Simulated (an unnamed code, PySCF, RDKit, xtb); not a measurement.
# CH2AlISi: from the formula to a structure, part 2 of 2

Task: start from the formula CH2AlISi, draw up candidate structures, narrow them down in stages, and characterise the one that lies lowest at 1000 K.

xtb, the unnamed code and PySCF; isolated molecules. The steps go on from the part before.

### Step 10. c481a at MP2/def2-TZVPP

The input, input.yaml:

```yaml
crystal:
  periodic: [false, false, false]
  atoms:
    - {symbol: C, position_ang: [-0.598903, 0.147706, -0.256193]}
    - {symbol: Al, position_ang: [-1.481782, -0.114365, 1.380799]}
    - {symbol: I, position_ang: [0.370214, -0.434811, 3.102558]}
    - {symbol: Si, position_ang: [1.104738, 0.068432, 0.050749]}
    - {symbol: H, position_ang: [-1.088193, 0.318854, -1.223602]}
    - {symbol: H, position_ang: [-2.969134, -0.179045, 1.906014]}
basis:
  gaussian:
    orbitals: def2-TZVPP
correlation:
  method: mp2
  frozen_orbitals: {I: 4, Al: 5, C: 1, Si: 5, H: 0}
```

Started as:

```console
$ dft run input.yaml --threads 1 --pin off --max-ram 2610MiB --events-out events.jsonl --progress --plain --runs-dir runs
```

Log:

```text
Warning: RAYON_NUM_THREADS=1 ignored (pool sized by the plan → 1); use --threads N
Functional definition: HF
  name "HF"
  exchange = exact_x
  correlation = 0
1328 factors; integrals over basis functions are off by at most 1.4e-3 eV
mean field evaluation 1: about -23576.4478 eV, gradient 3.8e1 eV
mean field evaluation 2: about -23576.5799 eV, gradient 3.9e1 eV
mean field evaluation 4: about -23580.5957 eV, gradient 3.6e0 eV
mean field evaluation 8: about -23580.6805 eV, gradient 4.4e-1 eV
mean field evaluation 16: about -23580.6824 eV, gradient 1.2e-6 eV
mean field -23580.68242965 eV, -866.5740957290 hartree, gradient 1.2e-6 eV, S^2 0.000000; 2 other end points of the search recorded, 0 dependent functions left out
15 core orbitals not correlated: weight in the atoms' cores, before any rotation towards them, 1.000 or more for the frozen orbitals, at most 0.000 for the correlated occupied ones
reference -23580.68242965 eV, -866.5740957290 hartree; 15, 15 occupied and 163, 163 virtual orbitals, 1328 factors
second order -22.56472606 eV of doubles, -0.00000000 eV of singles
Total energy: -23603.24715571 eV, -867.4033341169 hartree
```

It took 10 s on 1 thread of Arm Neoverse V1, shared host.

### Step 11. c077 at CCSD(T)/def2-SVP

The input, input.yaml:

```yaml
crystal:
  periodic: [false, false, false]
  atoms:
    - {symbol: C, position_ang: [-1.130944, -0.199036, 0.422150]}
    - {symbol: Al, position_ang: [0.839118, -0.898147, 0.734199]}
    - {symbol: I, position_ang: [2.642911, 0.492777, -0.272607]}
    - {symbol: Si, position_ang: [-1.212787, -1.735628, 1.405636]}
    - {symbol: H, position_ang: [-2.098346, 0.273113, 0.187042]}
    - {symbol: H, position_ang: [-0.392012, 0.486502, -0.064159]}
basis:
  gaussian:
    orbitals: def2-SVP
total_charge: 0
magnetization:
  spin_polarized: false
correlation:
  method: ccsd_t
  frozen_orbitals: {I: 4, Al: 5, C: 1, Si: 5, H: 0}
```

Started as:

```console
$ dft run input.yaml --threads 1 --pin off --max-ram 2610MiB --events-out events.jsonl --progress --plain --runs-dir runs
```

Log (excerpt; [...] marks lines left out):

```text
Warning: RAYON_NUM_THREADS=1 ignored (pool sized by the plan → 1); use --threads N
[... 2 set-up lines as earlier in the session ...]
[...]
910 factors; integrals over basis functions are off by at most 1.2e-3 eV
[...]
mean field -23573.34164592 eV, -866.3043269028 hartree, gradient 2.3e-6 eV, S^2 0.000000; 0 other end points of the search recorded, 0 dependent functions left out
15 core orbitals not correlated: weight in the atoms' cores, before any rotation towards them, 1.000 or more for the frozen orbitals, at most 0.000 for the correlated occupied ones
reference -23573.34164592 eV, -866.3043269028 hartree; 15, 15 occupied and 56, 56 virtual orbitals, 910 factors
second order -10.97567074 eV of doubles, -0.00000000 eV of singles
cycle   1  -11.44626875 eV  change   -4.7e-1 eV  update   1.0e-1
[...]
cycle  10  -11.88678764 eV  change    1.3e-5 eV  update   1.6e-5
perturbative correction -0.52615908 eV, -0.0193359897 hartree
Total energy: -23585.75459265 eV, -866.7604942812 hartree
```

Wall time 6.9 s (1 thread of Arm Neoverse V1, shared host).

### Step 12. Free energies and the winner

Energies in kcal/mol from c481a; G adds the thermal terms to the CCSD(T)/def2-SVP + MP2/def2-TZVPP - MP2/def2-SVP energy.

| label | SMILES | spin | PBE0-D3(BJ)/def2-SVP | HF/def2-SVP | MP2/def2-SVP | CCSD(T)/def2-SVP + MP2/def2-TZVPP - MP2/def2-SVP | G | share at equilibrium | T1 |
| --- | --- | --- | --- | --- | --- | --- | --- | --- | --- |
| c481a | [Si]=[CH][AlH][I] | singlet | 0.0 | 0.0 | 0.0 | 0.0 | 0.0 | 99.6 % | 0.013 |
| c077 | [I][Al]12[H][CH]1[Si]2 ‡ | singlet | 6.5 | 19.3 | 9.6 | 8.5 | 12.3 | 0.2 % | 0.013 |
| c217a | [I][Al]1[CH]=[SiH]1 | singlet | 7.6 | 12.8 | 7.3 | 9.1 | 12.8 | 0.2 % | 0.013 |

‡ marks the bonded skeleton alone, with all bonds drawn single: no Lewis structure was assigned that passes a check against the bond lengths.

Lowest found: c481a, `[Si]=[CH][AlH][I]`, a singlet of point group Cs. Bond lengths: C1–Al2 1.878 Å, Al2–I3 2.549 Å, C1–Si4 1.733 Å, C1–H5 1.098 Å, Al2–H6 1.579 Å. Angles: C1–Al2–I3 105.4°, Al2–C1–Si4 107.5°, C1–Al2–H6 137.6°, I3–Al2–H6 117.0°, Al2–C1–H5 125.5°, Si4–C1–H5 127.0°.

```xyz
6

C    -0.5989    0.1477   -0.2562
Al   -1.4818   -0.1144    1.3808
I     0.3702   -0.4348    3.1026
Si    1.1047    0.0684    0.0507
H    -1.0882    0.3189   -1.2236
H    -2.9691   -0.1790    1.9060
```

### Step 13. Density, orbitals and dipole (PBE0/def2-TZVPD)

The input, input.yaml:

```yaml
basis:
  gaussian: {orbitals: def2-TZVPD}
crystal:
  periodic: [false, false, false]
  atoms:
    - {symbol: C, position_ang: [-0.598903, 0.147706, -0.256193]}
    - {symbol: Al, position_ang: [-1.481782, -0.114365, 1.380799]}
    - {symbol: I, position_ang: [0.370214, -0.434811, 3.102558]}
    - {symbol: Si, position_ang: [1.104738, 0.068432, 0.050749]}
    - {symbol: H, position_ang: [-1.088193, 0.318854, -1.223602]}
    - {symbol: H, position_ang: [-2.969134, -0.179045, 1.906014]}
hamiltonian: {xc: pbe0}
output: {forces: true, orbitals: {seedname: orbitals}}
```

Started as:

```console
$ dft run input.yaml --threads 1 --pin off --max-ram 2610MiB --events-out events.jsonl --progress --plain --runs-dir runs
```

Log (excerpt; [...] marks lines left out):

```text
Warning: RAYON_NUM_THREADS=1 ignored (pool sized by the plan → 1); use --threads N
[... 2 set-up lines as earlier in the session ...]
[...]
1325 factors; their error is unknown
[...]
mean field -23638.44229310 eV, -868.6967315599 hartree, gradient 3.9e-5 eV, S^2 0.000000; 0 other end points of the search recorded, 0 dependent functions left out
[...]
reference -23638.44232769 eV, -868.6967328310 hartree; 30, 30 occupied and 170, 170 virtual orbitals, 1325 factors
Total energy: -23638.44232769 eV, -868.6967328310 hartree
Atom 0 at    -0.598903     0.147706    -0.256193 Å, force     0.085030     0.036073    -0.222088 eV/Å
Atom 1 at    -1.481782    -0.114365     1.380799 Å, force     0.099393     0.007117    -0.051617 eV/Å
Atom 2 at     0.370214    -0.434811     3.102558 Å, force     0.016570     0.010203    -0.062010 eV/Å
Atom 3 at     1.104738     0.068432     0.050749 Å, force    -0.384676    -0.004916     0.065897 eV/Å
Atom 4 at    -1.088193     0.318854    -1.223602 Å, force     0.152864    -0.052762     0.298169 eV/Å
Atom 5 at    -2.969134    -0.179045     1.906014 Å, force     0.030819     0.004286    -0.028350 eV/Å
Dipole moment:    -0.117555     0.029734    -0.164977 e Å
```

Run time: 15 s. Hardware: 1 thread of Arm Neoverse V1, shared host.

### Step 14. Frequencies after a tight-binding relaxation (GFN2-xTB)

The input, start.xyz:

```xyz
6
c481a
C     -0.598903     0.147706    -0.256193
Al    -1.481782    -0.114365     1.380799
I      0.370214    -0.434811     3.102558
Si     1.104738     0.068432     0.050749
H     -1.088193     0.318854    -1.223602
H     -2.969134    -0.179045     1.906014
```

Started as:

```console
$ xtb start.xyz --gfn 2 --ohess tight
```

Log (excerpt; [...] marks lines left out):

```text
* xtb version 6.7.1
[...]
          :  # basis functions                  36          :
[...]
          :  # electrons                        20          :
[...]
          :  Hamiltonian                  GFN2-xTB          :
[...]
          :  net charge                          0          :
          :  unpaired electrons                  0          :
[...]
   *** convergence criteria satisfied after 17 iterations ***
[...]
   *** GEOMETRY OPTIMIZATION CONVERGED AFTER 11 ITERATIONS ***
[...]
   *** convergence criteria satisfied after 3 iterations ***
[...]
         ::                     SUMMARY                     ::
         :::::::::::::::::::::::::::::::::::::::::::::::::::::
         :: total energy              -9.746546031225 Eh    ::
         :: gradient norm              0.000121102848 Eh/a0 ::
         :: HOMO-LUMO gap              2.548764056544 eV    ::
         ::.................................................::
         :: SCC energy                -9.825599604824 Eh    ::
         :: -> isotropic ES            0.034423529938 Eh    ::
         :: -> anisotropic ES          0.000873406451 Eh    ::
         :: -> anisotropic XC         -0.028334258383 Eh    ::
         :: -> dispersion             -0.005198688578 Eh    ::
         :: repulsion energy           0.079053573599 Eh    ::
         :: add. restraining           0.000000000000 Eh    ::
         :: total charge               0.000000000000 e     ::
         :::::::::::::::::::::::::::::::::::::::::::::::::::::
[...]
        10        2.0000           -0.3447059              -9.3799 (HOMO)
        11                         -0.2510411              -6.8312 (LUMO)
[...]
     #   Z          covCN         q      C6AA      α(0)
     1   6          2.653    -0.298    36.275     9.854
     2  13          3.063     0.283    95.298    19.893
     3  53          0.842    -0.261   391.393    34.153
     4  14          1.414     0.368   198.591    30.195
     5   1          0.925     0.061     2.192     2.315
     6   1          0.881    -0.152     7.840     4.383
[...]
          | TOTAL ENERGY               -9.746546031225 Eh   |
          | TOTAL ENTHALPY             -9.718661951563 Eh   |
          | TOTAL FREE ENERGY          -9.757154795841 Eh   |
          | GRADIENT NORM               0.000120741386 Eh/α |
[...]
```

### Step 15. Electronic excitations (TD-PBE0/def2-SVPD)

An in-house driver calls PySCF's response routines at TD-PBE0/def2-SVPD; it has no typed input.

Log:

```text
coarse grid: 30920 points
cycle   1  E = -865.6455435544  dE = -2.861e+01  |g| = 3.459e+00  |ddm| = 1.033e+01
cycle   2  E = -855.5568927335  dE =  1.009e+01  |g| = 4.259e+00  |ddm| = 2.148e+01
cycle   3  E = -861.6707353434  dE = -6.114e+00  |g| = 3.422e+00  |ddm| = 2.052e+01
cycle   4  E = -868.1761164192  dE = -6.505e+00  |g| = 7.970e-01  |ddm| = 4.972e+00
cycle   5  E = -868.1900948779  dE = -1.398e-02  |g| = 8.724e-01  |ddm| = 2.653e+00
cycle   6  E = -868.4433396959  dE = -2.532e-01  |g| = 2.350e-01  |ddm| = 1.174e+00
cycle   7  E = -868.4652316258  dE = -2.189e-02  |g| = 4.976e-02  |ddm| = 4.424e-01
cycle   8  E = -868.4662402330  dE = -1.009e-03  |g| = 1.202e-02  |ddm| = 9.632e-02
cycle   9  E = -868.4663002563  dE = -6.002e-05  |g| = 3.869e-03  |ddm| = 2.733e-02
cycle  10  E = -868.4663058879  dE = -5.632e-06  |g| = 8.493e-04  |ddm| = 7.473e-03
final grid: 59816 points
cycle  11  E = -868.4662272507  dE =  8.102e-09  |g| = 1.040e-03  |ddm| = 3.447e-03
cycle  12  E = -868.4662266691  dE =  5.816e-07  |g| = 1.717e-03  |ddm| = 3.400e-03
cycle  13  E = -868.4662276099  dE = -9.408e-07  |g| = 2.634e-04  |ddm| = 1.999e-03
cycle  14  E = -868.4662276341  dE = -2.419e-08  |g| = 2.668e-05  |ddm| = 4.077e-04
cycle  15  E = -868.4662276344  dE = -3.361e-10  |g| = 8.716e-06  |ddm| = 5.964e-05
converged SCF energy = -868.4662276344

Static polarisability (au): isotropic 107.901, principal 78.737 115.707 129.260

Singlet excitations
state   eV       nm        f      main configurations
  1   3.3847    366.3   0.00346   H-1->L 0.99
  2   3.6552    339.2   0.06630   H->L 0.96
  3   3.8386    323.0   0.00742   H->L+1 0.99
  4   4.1198    300.9   0.03878   H-1->L+1 0.93
  5   4.9603    250.0   0.00008   H-2->L 0.98
  6   5.0870    243.7   0.00538   H->L+2 0.94
  7   5.3377    232.3   0.01579   H-2->L+1 0.74, H-3->L 0.14, H-1->L+2 0.09
  8   5.3767    230.6   0.00338   H-1->L+3 0.95

Triplet excitations (Tamm-Dancoff, eV): 2.6167 2.9778 3.0078
```

The roots found:

| excited state | energy (eV) | strength |
| --- | --- | --- |
| 1 | 3.385 | 0.0035 |
| 2 | 3.655 | 0.0663 |
| 3 | 3.839 | 0.0074 |
| 4 | 4.120 | 0.0388 |
| 5 | 4.960 | 0.0001 |
| 6 | 5.087 | 0.0054 |
| 7 | 5.338 | 0.0158 |
| 8 | 5.377 | 0.0034 |

### Step 16. The cation at the same geometry (PBE0/def2-TZVPD)

Changes to input.yaml since step 13:

```diff
@@ -1,3 +1 @@
-basis:
-  gaussian: {orbitals: def2-TZVPD}
 crystal:
@@ -11,3 +9,10 @@
     - {symbol: H, position_ang: [-2.969134, -0.179045, 1.906014]}
-hamiltonian: {xc: pbe0}
-output: {forces: true, orbitals: {seedname: orbitals}}
+basis:
+  gaussian:
+    orbitals: def2-TZVPD
+total_charge: 1
+hamiltonian:
+  xc: pbe0
+magnetization:
+  spin_polarized: true
+  initial_magnetization: 1
```

Started as:

```console
$ dft run input.yaml --threads 1 --pin off --max-ram 2610MiB --events-out events.jsonl --progress --plain --runs-dir runs
```

Log:

```text
Warning: RAYON_NUM_THREADS=1 ignored (pool sized by the plan → 1); use --threads N
[... 2 set-up lines as earlier in the session ...]
  parameter a = 0.25
  parameter kappa = 0.804
  parameter beta = 0.06672455060314922
  exchange = (1 - a)*pbe_x(kappa = kappa, mu = beta*pi^2/3) + a*exact_x
  correlation = pbe_c(beta = beta)
1325 factors; their error is unknown
mean field evaluation 1: about -23610.5070 eV, gradient 6.1e1 eV
mean field evaluation 2: about -23519.4887 eV, gradient 1.0e2 eV
mean field evaluation 4: about -23627.6455 eV, gradient 1.7e1 eV
mean field evaluation 8: about -23629.5707 eV, gradient 5.0e-1 eV
mean field evaluation 16: about -23629.8185 eV, gradient 9.5e-3 eV
mean field evaluation 32: about -23629.8277 eV, gradient 1.7e-1 eV
mean field evaluation 64: about -23629.8456 eV, gradient 2.2e-3 eV
mean field -23629.84560427 eV, -868.3808090722 hartree, gradient 5.9e-6 eV, S^2 0.783114; 4 other end points of the search recorded, 0 dependent functions left out
reference -23629.84563533 eV, -868.3808102136 hartree; 30, 29 occupied and 170, 171 virtual orbitals, 1325 factors
Total energy: -23629.84563533 eV, -868.3808102136 hartree
```

Wall time 1.9 min (1 thread of Arm Neoverse V1, shared host); peak memory 0.9 GiB.

Difference from the parent: 8.60 eV.

### Step 17. The anion at the same geometry (PBE0/def2-TZVPD)

Changes to input.yaml since step 16:

```diff
@@ -12,5 +12,3 @@
     orbitals: def2-TZVPD
-total_charge: 1
-hamiltonian:
-  xc: pbe0
+total_charge: -1
 magnetization:
@@ -18 +16,5 @@
   initial_magnetization: 1
+hamiltonian:
+  xc: pbe0
+scf:
+  lower_state_search: "off"
```

Started as:

```console
$ dft run input.yaml --threads 1 --pin off --max-ram 2610MiB --events-out events.jsonl --progress --plain --runs-dir runs
```

Log (excerpt; [...] marks lines left out):

```text
Warning: RAYON_NUM_THREADS=1 ignored (pool sized by the plan → 1); use --threads N
[... 2 set-up lines as earlier in the session ...]
[...]
1325 factors; their error is unknown
[...]
mean field -23638.99689885 eV, -868.7171129451 hartree, gradient 8.6e-6 eV, S^2 0.758642; 0 other end points of the search recorded, 0 dependent functions left out
reference -23638.99694422 eV, -868.7171146124 hartree; 31, 30 occupied and 169, 170 virtual orbitals, 1325 factors
Total energy: -23638.99694422 eV, -868.7171146124 hartree
Checks for a lower state left out: stability, starts, cluster_reference, orbital_swaps, neighbouring_geometries, increment
```

It took 15 s on 1 thread of Arm Neoverse V1, shared host.

Parent less the species with the added electron: 0.55 eV.

### Step 18. The triplet at the same geometry (PBE0/def2-TZVPD)

Changes to input.yaml since step 17:

```diff
@@ -12,9 +12,6 @@
     orbitals: def2-TZVPD
-total_charge: -1
+hamiltonian:
+  xc: {name: PBE0}
 magnetization:
   spin_polarized: true
-  initial_magnetization: 1
-hamiltonian:
-  xc: pbe0
-scf:
-  lower_state_search: "off"
+  initial_magnetization: 2
```

Started as:

```console
$ dft run input.yaml --threads 1 --pin off --max-ram 2610MiB --events-out events.jsonl --progress --plain --runs-dir runs
```

Log (excerpt; [...] marks lines left out):

```text
Warning: RAYON_NUM_THREADS=1 ignored (pool sized by the plan → 1); use --threads N
[... 7 set-up lines as earlier in the session ...]
1325 factors; their error is unknown
mean field evaluation 1: about -23621.8869 eV, gradient 5.0e1 eV
mean field evaluation 2: about -23562.5569 eV, gradient 9.0e1 eV
mean field evaluation 4: about -23635.1185 eV, gradient 8.7e0 eV
mean field evaluation 8: about -23635.5725 eV, gradient 2.5e-1 eV
mean field evaluation 16: about -23635.8192 eV, gradient 3.6e-3 eV
mean field evaluation 32: about -23635.7460 eV, gradient 6.4e-1 eV
mean field -23635.81920151 eV, -868.6003347217 hartree, gradient 9.0e-6 eV, S^2 2.015832; 4 other end points of the search recorded, 0 dependent functions left out
reference -23635.81924151 eV, -868.6003361918 hartree; 31, 29 occupied and 169, 171 virtual orbitals, 1325 factors
Total energy: -23635.81924151 eV, -868.6003361918 hartree
```

Wall time 61 s (1 thread of Arm Neoverse V1, shared host); peak memory 0.94 GiB.

It lies 2.62 eV above the singlet.

### Step 19. Stability of the closed-shell solution (PBE0/def2-SVP)

Changes to start.xyz since step 14:

```diff
@@ -1,3 +1,3 @@
 6
-c481a
+CH2AlISi
 C     -0.598903     0.147706    -0.256193
```

The input, calc.py:

```python
from pyscf import gto, dft

mol = gto.M(
    atom='start.xyz',
    max_memory=1860,
    ecp={'I': 'def2-svp'},
    basis='def2-svp',
    verbose=3,
    charge=0,
    spin=0,
)

mf = dft.RKS(mol, xc='pbe0')
mf = mf.density_fit(auxbasis='def2-universal-jkfit')
mf.grids.level = 3
mf.max_cycle = 100
mf.kernel()
if not mf.converged:
    mf = mf.newton().run(mf.mo_coeff, mf.mo_occ)

e_tot = mf.e_tot
print('Final energy', e_tot)
mo_i, mo_e, stable_i, stable_e = mf.stability(internal=True, external=True, return_status=True)
print('stable: internal', stable_i, 'external', stable_e)
```

Started as:

```console
$ OMP_NUM_THREADS=1 python calc.py
```

Log:

```text
converged SCF energy = -868.458575222258
Final energy -868.4585752222582
<class 'pyscf.df.df_jk.DFRKS'> wavefunction is stable in the internal stability analysis
<class 'pyscf.df.df_jk.DFRKS'> wavefunction is stable in the real -> complex stability analysis
<class 'pyscf.df.df_jk.DFRKS'> wavefunction is stable in the RHF/RKS -> UHF/UKS stability analysis
stable: internal True external True
```

### Step 20. Summary of results

The summary covers parts 1 to 2.

| quantity | value |
| --- | --- |
| lowest structure found | [Si]=[CH][AlH][I], singlet, Cs |
| next finalist | [I][Al]12[H][CH]1[Si]2 ‡, singlet, 12.3 kcal/mol higher in G |
| share at equilibrium, among the finalists | 99.6 % |
| funnel | 74 starts, 46 minima at GFN2-xTB, 19 screening runs, 6 relaxed, 3 ranked |
| harmonic wavenumbers, lowest and highest (PBE0-D3(BJ)/def2-SVP) | 64 and 3198 cm⁻¹ |
| rotational constants, same geometry | 0.1437, 0.0482, 0.0361 cm⁻¹ |
| dipole moment (PBE0/def2-TZVPD) | 0.98 D |
| HOMO energy (PBE0/def2-TZVPD) | -6.86 eV |
| LUMO energy (PBE0/def2-TZVPD) | -2.07 eV |
| HOMO–LUMO gap (PBE0/def2-TZVPD) | 4.79 eV |
| lowest excitation (TD-PBE0/def2-SVPD) | 3.38 eV (f = 0.003) |
| strongest of the states computed, same level | 3.66 eV (f = 0.066) |
| lowest triplet excitation, same level, Tamm-Dancoff | 2.62 eV |
| vertical ionisation energy | 8.60 eV |
| vertical electron affinity | 0.55 eV |
| vertical triplet less singlet | +2.62 eV |

**Reading.** `[Si]=[CH][AlH][I]` comes out lowest. The margin of 12.3 kcal/mol over the next finalist is beyond the usual error of the last level; it says nothing of structures that weren't ranked. PBE0-D3(BJ)/def2-SVP, HF/def2-SVP and MP2/def2-SVP already put its bonding pattern lowest among the structures in one piece. Spin-orbit coupling, which matters for elements this heavy, is left out. The search is not exhaustive (a finite list of starts, one conformer a finalist), so a lower isomer can't be ruled out. Patterns outside the rules of the enumeration were met only by chance. The lowest isomer need not be the one that is made and kept in a bottle, which depends on barriers.

‡ marks the bonded skeleton alone, with all bonds drawn single: no Lewis structure was assigned that passes a check against the bond lengths.
